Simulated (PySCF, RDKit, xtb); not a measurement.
# C2H3In: from the formula to a structure, part 3 of 3

Task: start from the formula C2H3In, draw up candidate structures, narrow them down in stages, and characterise the one that lies lowest at 400 K.

xtb, the unnamed code and PySCF; isolated molecules. Earlier steps stand in the parts before.

## (14) Density, orbitals and dipole (PBE0/def2-TZVPD)

Contents of calc.py:

```python
# C=[CH][In]
from pyscf import gto, dft

molecule = gto.M(
    atom='''
C      0.821136     0.149737    -0.063669
C      0.047083    -0.936479     0.092175
In     1.013074     1.466512     1.749209
H     -0.459356    -1.165640     1.044166
H      1.281172     0.286355    -1.054553
H     -0.142484    -1.674111    -0.702038
''',
    spin=0,
    max_memory=3720,
    ecp={'In': 'def2-svp'},
    verbose=3,
    basis='def2-tzvpd',
)

mf = dft.RKS(molecule)
mf.xc = 'pbe0'
mf = mf.density_fit(auxbasis='def2-universal-jkfit')
mf.conv_tol = 1e-09
mf.max_cycle = 100
mf.grids.level = 3
mf.kernel()
if not mf.converged:
    mf = mf.newton().run(mf.mo_coeff, mf.mo_occ)

etot = mf.e_tot
print(f'total energy: {etot:.8f} hartree')
grad = mf.nuc_grad_method().kernel()
dip = mf.dip_moment()
pop, q = mf.mulliken_pop()
```

Run with:

```
$ OMP_NUM_THREADS=2 python calc.py
```

Output:

```text
converged SCF energy = -268.042548131059
total energy: -268.04254813 hartree
--------------- DFRKS gradients ---------------
         x                y                z
0 C     0.0024041675     0.0041044843     0.0008090283
1 C    -0.0010908761    -0.0013585806     0.0005253837
2 In     0.0002691842     0.0019300430     0.0026806093
3 H    -0.0028685095    -0.0014067369     0.0052036043
4 H     0.0023528462     0.0008335528    -0.0048236272
5 H    -0.0010541083    -0.0041133408    -0.0044250565
----------------------------------------------
Dipole moment(X, Y, Z, Debye):  0.23693,  0.43588,  0.13600
 ** Mulliken pop  **
pop of  0 C 1s            0.85531
pop of  0 C 2s            1.11648
pop of  0 C 3s            0.52030
pop of  0 C 4s            0.72164
pop of  0 C 5s            0.17436
pop of  0 C 6s           -0.02279
pop of  0 C 2px           0.36214
pop of  0 C 2py           0.43688
pop of  0 C 2pz           0.43493
pop of  0 C 3px           0.38519
pop of  0 C 3py           0.42805
pop of  0 C 3pz           0.45158
pop of  0 C 4px           0.18125
pop of  0 C 4py           0.17066
pop of  0 C 4pz           0.21273
pop of  0 C 3dxy          0.00346
pop of  0 C 3dyz          0.00156
pop of  0 C 3dz^2         0.00352
pop of  0 C 3dxz          0.00194
pop of  0 C 3dx2-y2       0.00263
pop of  0 C 4dxy          0.00279
pop of  0 C 4dyz          0.01154
pop of  0 C 4dz^2         0.00230
pop of  0 C 4dxz          0.00647
pop of  0 C 4dx2-y2       0.00924
pop of  0 C 5dxy          0.00051
pop of  0 C 5dyz         -0.03035
pop of  0 C 5dz^2         0.00913
pop of  0 C 5dxz         -0.00972
pop of  0 C 5dx2-y2       0.00125
pop of  0 C 4f-3          0.00129
pop of  0 C 4f-2          0.00076
pop of  0 C 4f-1          0.00032
pop of  0 C 4f+0          0.00051
pop of  0 C 4f+1          0.00049
pop of  0 C 4f+2          0.00029
pop of  0 C 4f+3          0.00038
pop of  1 C 1s            0.85491
pop of  1 C 2s            1.11688
pop of  1 C 3s            0.53122
pop of  1 C 4s            0.63528
pop of  1 C 5s            0.14695
pop of  1 C 6s            0.02249
pop of  1 C 2px           0.39141
pop of  1 C 2py           0.44864
pop of  1 C 2pz           0.43454
pop of  1 C 3px           0.41080
pop of  1 C 3py           0.40044
pop of  1 C 3pz           0.41433
pop of  1 C 4px           0.15373
pop of  1 C 4py           0.14656
pop of  1 C 4pz           0.25931
pop of  1 C 3dxy          0.00274
pop of  1 C 3dyz          0.00497
pop of  1 C 3dz^2         0.00277
pop of  1 C 3dxz          0.00302
pop of  1 C 3dx2-y2       0.00266
pop of  1 C 4dxy          0.00279
pop of  1 C 4dyz          0.01446
pop of  1 C 4dz^2         0.00256
pop of  1 C 4dxz          0.01027
pop of  1 C 4dx2-y2       0.00913
pop of  1 C 5dxy         -0.00029
pop of  1 C 5dyz          0.00608
pop of  1 C 5dz^2        -0.01592
pop of  1 C 5dxz         -0.00674
pop of  1 C 5dx2-y2       0.00034
pop of  1 C 4f-3          0.00144
pop of  1 C 4f-2          0.00094
pop of  1 C 4f-1          0.00052
pop of  1 C 4f+0          0.00042
pop of  1 C 4f+1          0.00045
pop of  1 C 4f+2          0.00040
pop of  1 C 4f+3          0.00045
pop of  2 In 4s           0.41070
pop of  2 In 5s          -0.86136
pop of  2 In 6s           1.64088
pop of  2 In 7s           0.80733
pop of  2 In 8s           1.19553
pop of  2 In 9s           0.67863
pop of  2 In 10s          0.02707
pop of  2 In 4px         -0.13502
pop of  2 In 4py         -0.13615
pop of  2 In 4pz         -0.13780
pop of  2 In 5px          2.12677
pop of  2 In 5py          2.12950
pop of  2 In 5pz          2.13333
pop of  2 In 6px          0.01965
pop of  2 In 6py          0.09525
pop of  2 In 6pz          0.20776
pop of  2 In 7px          0.01896
pop of  2 In 7py          0.10470
pop of  2 In 7pz          0.25374
pop of  2 In 8px          0.00594
pop of  2 In 8py          0.01007
pop of  2 In 8pz          0.03601
pop of  2 In 4dxy         1.76360
pop of  2 In 4dyz         1.76650
pop of  2 In 4dz^2        1.76597
pop of  2 In 4dxz         1.76431
pop of  2 In 4dx2-y2      1.76383
pop of  2 In 5dxy         0.22683
pop of  2 In 5dyz         0.22814
pop of  2 In 5dz^2        0.22619
pop of  2 In 5dxz         0.22600
pop of  2 In 5dx2-y2      0.22715
pop of  2 In 6dxy         0.01400
pop of  2 In 6dyz         0.01857
pop of  2 In 6dz^2        0.01821
pop of  2 In 6dxz         0.01454
pop of  2 In 6dx2-y2      0.01345
pop of  2 In 7dxy         0.00039
pop of  2 In 7dyz        -0.00036
pop of  2 In 7dz^2        0.00025
pop of  2 In 7dxz         0.00121
pop of  2 In 7dx2-y2      0.00056
pop of  2 In 4f-3         0.00066
pop of  2 In 4f-2         0.00166
pop of  2 In 4f-1         0.00380
pop of  2 In 4f+0         0.00137
pop of  2 In 4f+1         0.00093
pop of  2 In 4f+2         0.00212
pop of  2 In 4f+3         0.00049
pop of  2 In 5f-3         0.00003
pop of  2 In 5f-2         0.00008
pop of  2 In 5f-1         0.00044
pop of  2 In 5f+0         0.00007
pop of  2 In 5f+1         0.00005
pop of  2 In 5f+2         0.00020
pop of  2 In 5f+3         0.00002
pop of  3 H 1s            0.26824
pop of  3 H 2s            0.49811
pop of  3 H 3s            0.02353
pop of  3 H 2px           0.00636
pop of  3 H 2py           0.00429
pop of  3 H 2pz           0.01077
pop of  3 H 3px           0.01253
pop of  3 H 3py           0.00728
pop of  3 H 3pz           0.01070
pop of  4 H 1s            0.26570
pop of  4 H 2s            0.49953
pop of  4 H 3s           -0.03355
pop of  4 H 2px           0.00587
pop of  4 H 2py           0.00491
pop of  4 H 2pz           0.01219
pop of  4 H 3px           0.01807
pop of  4 H 3py           0.00286
pop of  4 H 3pz           0.00454
pop of  5 H 1s            0.26681
pop of  5 H 2s            0.49147
pop of  5 H 3s            0.01519
pop of  5 H 2px           0.00444
pop of  5 H 2py           0.00830
pop of  5 H 2pz           0.00877
pop of  5 H 3px           0.01391
pop of  5 H 3py           0.01481
pop of  5 H 3pz           0.01158
 ** Mulliken atomic charges  **
charge of    0C =     -0.44905
charge of    1C =     -0.41094
charge of    2In =      0.31722
charge of    3H =      0.15819
charge of    4H =      0.21988
charge of    5H =      0.16471
```

It took 8.1 s on 2 threads of Intel Xeon 6975P-C (Granite Rapids), shared host; peak memory 1.4 GiB.

## (15) Electronic excitations (TD-B3LYP/def2-SVPD)

An in-house driver calls PySCF's response routines at TD-B3LYP/def2-SVPD; it has no typed input.

Output:

```text
coarse grid: 25864 points
cycle   1  E = -267.0782323130  dE = -2.006e+01  |g| = 1.965e+00  |ddm| = 1.777e+01
cycle   2  E = -259.6605533075  dE =  7.418e+00  |g| = 5.242e+00  |ddm| = 2.774e+01
cycle   3  E = -268.1094767853  dE = -8.449e+00  |g| = 2.159e-01  |ddm| = 2.372e+01
cycle   4  E = -268.1033419949  dE =  6.135e-03  |g| = 2.865e-01  |ddm| = 1.165e+00
cycle   5  E = -268.1288505939  dE = -2.551e-02  |g| = 6.008e-02  |ddm| = 5.198e-01
cycle   6  E = -268.1297584106  dE = -9.078e-04  |g| = 2.792e-02  |ddm| = 1.166e-01
cycle   7  E = -268.1299714326  dE = -2.130e-04  |g| = 5.023e-03  |ddm| = 4.869e-02
cycle   8  E = -268.1299785005  dE = -7.068e-06  |g| = 3.909e-04  |ddm| = 1.314e-02
final grid: 52576 points
cycle   9  E = -268.1299761153  dE = -2.706e-08  |g| = 3.757e-04  |ddm| = 4.404e-03
cycle  10  E = -268.1299760556  dE =  5.970e-08  |g| = 6.012e-04  |ddm| = 1.335e-03
cycle  11  E = -268.1299761490  dE = -9.343e-08  |g| = 1.011e-04  |ddm| = 7.914e-04
cycle  12  E = -268.1299761519  dE = -2.857e-09  |g| = 1.410e-05  |ddm| = 2.070e-04
cycle  13  E = -268.1299761520  dE = -5.736e-11  |g| = 4.906e-06  |ddm| = 2.690e-05
converged SCF energy = -268.1299761520

Static polarisability (au): isotropic 74.396, principal 57.680 67.497 98.011

Singlet excitations
state   eV       nm        f      main configurations
  1   2.8390    436.7   0.03504   H->L 0.99
  2   2.9464    420.8   0.04637   H->L+1 0.99
  3   4.5264    273.9   0.00017   H-1->L+1 0.99
  4   4.7491    261.1   0.02637   H->L+2 0.97
  5   4.8297    256.7   0.03407   H-1->L 0.94
  6   5.2285    237.1   0.04796   H->L+3 0.99
  7   5.7802    214.5   0.62612   H->L+4 0.89
  8   6.3135    196.4   0.01282   H->L+5 0.77, H->L+6 0.17

Triplet excitations (Tamm-Dancoff, eV): 2.2191 2.2351 3.8792
```

Wall time 2.9 s (2 threads of Intel Xeon 6975P-C (Granite Rapids), shared host); peak memory 0.36 GiB.

The roots found:

```csv
excited state,energy (eV),strength
1,2.839,0.0350
2,2.946,0.0464
3,4.526,0.0002
4,4.749,0.0264
5,4.830,0.0341
6,5.229,0.0480
7,5.780,0.6261
8,6.314,0.0128
```

## (16) The cation at the same geometry (PBE0/def2-TZVPD)

Contents of job.py:

```python
from pyscf import gto, dft

molecule = gto.Mole()
molecule.atom = [
    ('C', (0.821136, 0.149737, -0.063669)),
    ('C', (0.047083, -0.936479, 0.092175)),
    ('In', (1.013074, 1.466512, 1.749209)),
    ('H', (-0.459356, -1.165640, 1.044166)),
    ('H', (1.281172, 0.286355, -1.054553)),
    ('H', (-0.142484, -1.674111, -0.702038)),
]
molecule.verbose = 3
molecule.max_memory = 3720
molecule.ecp = {'In': 'def2-svp'}
molecule.spin = 1
molecule.basis = 'def2-tzvpd'
molecule.charge = 1
molecule.build()

mf = dft.UKS(molecule)
mf.xc = 'pbe0'
mf = mf.density_fit(auxbasis='def2-universal-jkfit')
mf.max_cycle = 100
mf.conv_tol = 1e-09
mf.grids.level = 3
mf.kernel()
if not mf.converged:
    mf = mf.newton().run(mf.mo_coeff, mf.mo_occ)
for _ in range(3):
    mo, _, stable, _ = mf.stability(return_status=True)
    if stable:
        break
    mf.kernel(mf.make_rdm1(mo, mf.mo_occ))

etot = mf.e_tot
print('E = %.10f Eh' % etot)
```

Run with:

```
$ OMP_NUM_THREADS=2 python job.py
```

Output:

```text
WARN: HOMO -0.553457535328263 >= LUMO -0.553457535328263

converged SCF energy = -267.76378681058  <S^2> = 0.76563058  2S+1 = 2.01557
<class 'pyscf.df.df_jk.DFUKS'> wavefunction is stable in the internal stability analysis
E = -267.7637868106 Eh
```

It took 56 s on 2 threads of Intel Xeon 6975P-C (Granite Rapids), shared host; peak memory 0.66 GiB.

## (17) The anion at the same geometry (PBE0/def2-TZVPD)

Contents of job.py:

```python
from pyscf import gto, dft

mol = gto.M(
    atom=[
    ('C', (0.821136, 0.149737, -0.063669)),
    ('C', (0.047083, -0.936479, 0.092175)),
    ('In', (1.013074, 1.466512, 1.749209)),
    ('H', (-0.459356, -1.165640, 1.044166)),
    ('H', (1.281172, 0.286355, -1.054553)),
    ('H', (-0.142484, -1.674111, -0.702038)),
],
    verbose=3,
    max_memory=3720,
    ecp={'In': 'def2-svp'},
    spin=1,
    basis='def2-tzvpd',
    charge=-1,
)

ks = dft.UKS(mol, xc='pbe0')
ks = ks.density_fit(auxbasis='def2-universal-jkfit')
ks.grids.level = 3
ks.max_cycle = 100
ks.conv_tol = 1e-09
ks.kernel()
if not ks.converged:
    ks = ks.newton().run(ks.mo_coeff, ks.mo_occ)
for _ in range(3):
    mo, _, stable, _ = ks.stability(return_status=True)
    if stable:
        break
    ks.kernel(ks.make_rdm1(mo, ks.mo_occ))

e_final = ks.e_tot
print('E(%s) = %.9f' % ('PBE0', e_final))
```

Run with:

```
$ OMP_NUM_THREADS=2 python job.py
```

Output:

```text
WARN: HOMO -0.471426526380315 >= LUMO -0.471426526380315

converged SCF energy = -268.046783107535  <S^2> = 0.75502216  2S+1 = 2.0050159
<class 'pyscf.df.df_jk.DFUKS'> wavefunction has an internal instability
converged SCF energy = -268.047298559244  <S^2> = 0.75779652  2S+1 = 2.0077814
<class 'pyscf.df.df_jk.DFUKS'> wavefunction is stable in the internal stability analysis
E(PBE0) = -268.047298559
```

Run time: 1.8 min. Hardware: 2 threads of Intel Xeon 6975P-C (Granite Rapids), shared host; peak memory 0.66 GiB.

## (18) The triplet at the same geometry (PBE0/def2-TZVPD)

Contents of geometry.xyz:

```xyz
6
C2H3In
C      0.821136     0.149737    -0.063669
C      0.047083    -0.936479     0.092175
In     1.013074     1.466512     1.749209
H     -0.459356    -1.165640     1.044166
H      1.281172     0.286355    -1.054553
H     -0.142484    -1.674111    -0.702038
```

Contents of input.py:

```python
from pyscf import gto, dft

mol = gto.M(
    atom='geometry.xyz',
    charge=0,
    ecp={'In': 'def2-svp'},
    basis='def2-tzvpd',
    spin=2,
    verbose=3,
    max_memory=3720,
)

myscf = dft.UKS(mol, xc='pbe0')
myscf = myscf.density_fit(auxbasis='def2-universal-jkfit')
myscf.max_cycle = 100
myscf.conv_tol = 1e-09
myscf.grids.level = 3
myscf.kernel()
if not myscf.converged:
    myscf = myscf.newton().run(myscf.mo_coeff, myscf.mo_occ)
for _ in range(3):
    mo, _, stable, _ = myscf.stability(return_status=True)
    if stable:
        break
    myscf.kernel(myscf.make_rdm1(mo, myscf.mo_occ))

etot = myscf.e_tot
print('E(%s) = %.9f' % ('PBE0', etot))
```

Run with:

```
$ OMP_NUM_THREADS=2 python input.py
```

Output:

```text
WARN: HOMO -0.471426526380315 >= LUMO -0.553457535328262

WARN: HOMO 0.000371717544267393 >= LUMO 0.00103276269826795

WARN: HOMO -0.11376668759913 >= LUMO -0.156498713779555

WARN: HOMO -0.103252175042037 >= LUMO -0.153598449094956

WARN: HOMO -0.112900880024682 >= LUMO -0.13384860646735

WARN: HOMO -0.132125757617793 >= LUMO -0.146815760820996

WARN: HOMO -0.133910374833086 >= LUMO -0.146385855225583

WARN: HOMO -0.132416547963517 >= LUMO -0.143167927440343

WARN: HOMO -0.132194154972757 >= LUMO -0.142846211039526

WARN: HOMO -0.132153635110871 >= LUMO -0.142581679777967

WARN: HOMO -0.132113328820369 >= LUMO -0.142552276719629

WARN: HOMO -0.132102154454873 >= LUMO -0.142533610184353

WARN: HOMO -0.132096152500438 >= LUMO -0.142527223504551

WARN: HOMO -0.132097821814387 >= LUMO -0.142524233621176

WARN: HOMO -0.132096419334905 >= LUMO -0.142523720458319

WARN: HOMO -0.132097379742209 >= LUMO -0.142522397789492

WARN: HOMO -0.132097866734608 >= LUMO -0.142522874652284

converged SCF energy = -267.962097332088  <S^2> = 2.0113622  2S+1 = 3.0075653
<class 'pyscf.df.df_jk.DFUKS'> wavefunction is stable in the internal stability analysis
E(PBE0) = -267.962097332
```

Wall time 48 s (2 threads of Intel Xeon 6975P-C (Granite Rapids), shared host); peak memory 0.66 GiB.

## (19) Stability of the closed-shell solution (PBE0/def2-SVP)

Contents of start.xyz:

```xyz
6

C      0.821136     0.149737    -0.063669
C      0.047083    -0.936479     0.092175
In     1.013074     1.466512     1.749209
H     -0.459356    -1.165640     1.044166
H      1.281172     0.286355    -1.054553
H     -0.142484    -1.674111    -0.702038
```

Contents of job.py:

```python
from pyscf import gto, dft

mol = gto.M(
    atom='start.xyz',
    basis='def2-svp',
    ecp={'In': 'def2-svp'},
    max_memory=3720,
    verbose=3,
)

ks = dft.RKS(mol)
ks.xc = 'pbe0'
ks = ks.density_fit(auxbasis='def2-universal-jkfit')
ks.grids.level = 3
ks.max_cycle = 100
ks.kernel()
if not ks.converged:
    ks = ks.newton().run(ks.mo_coeff, ks.mo_occ)

e_tot = ks.e_tot
print('E = %.10f Eh' % e_tot)
mo_i, mo_e, stable_i, stable_e = ks.stability(internal=True, external=True, return_status=True)
print('stable: internal', stable_i, 'external', stable_e)
```

Run with:

```
$ OMP_NUM_THREADS=2 python job.py
```

Output:

```text
converged SCF energy = -267.95120606787
E = -267.9512060679 Eh
<class 'pyscf.df.df_jk.DFRKS'> wavefunction is stable in the internal stability analysis
<class 'pyscf.df.df_jk.DFRKS'> wavefunction is stable in the real -> complex stability analysis
<class 'pyscf.df.df_jk.DFRKS'> wavefunction is stable in the RHF/RKS -> UHF/UKS stability analysis
stable: internal True external True
```

Run time: 15 s. Hardware: 2 threads of Intel Xeon 6975P-C (Granite Rapids), shared host; peak memory 0.41 GiB.

## (20) Outcome

This closing draws on all 3 parts.

```
                                           quantity                                                                                                                             value
                             lowest structure found                                                                                                               C=[CH][In], singlet
                                      next finalist                                                                                   C#[C][InH2], singlet, 34.2 kcal/mol higher in G
          share at equilibrium, among the finalists                                                                                                                           100.0 %
                                             funnel  20 starts, 10 minima at GFN2-xTB from these starts (14 with those found later), 8 screening runs, 1 rescued, 3 relaxed, 2 ranked
             lowest excitation (TD-B3LYP/def2-SVPD)                                                                                                               2.84 eV (f = 0.035)
       strongest of the states computed, same level                                                                                                               5.78 eV (f = 0.626)
lowest triplet excitation, same level, Tamm-Dancoff                                                                                                                           2.22 eV
```

**Reading.** The search ends on `C=[CH][In]`. Among the finalists first place is clear (34.2 kcal/mol); structures outside the list aren't covered. GFN2-xTB, r2SCAN-D4/def2-SVP, PBE0-D3(BJ)/def2-SVP, HF/def2-SVP and MP2/def2-SVP already put its bonding pattern lowest among the structures in one piece; HF/STO-3G favours the singlet C#[C][InH2]. Spin-orbit coupling, which matters for elements this heavy, is left out. The search is not exhaustive (a finite list of starts, one conformer a finalist), so a lower isomer can't be ruled out. Patterns outside the rules of the enumeration were met only by chance.
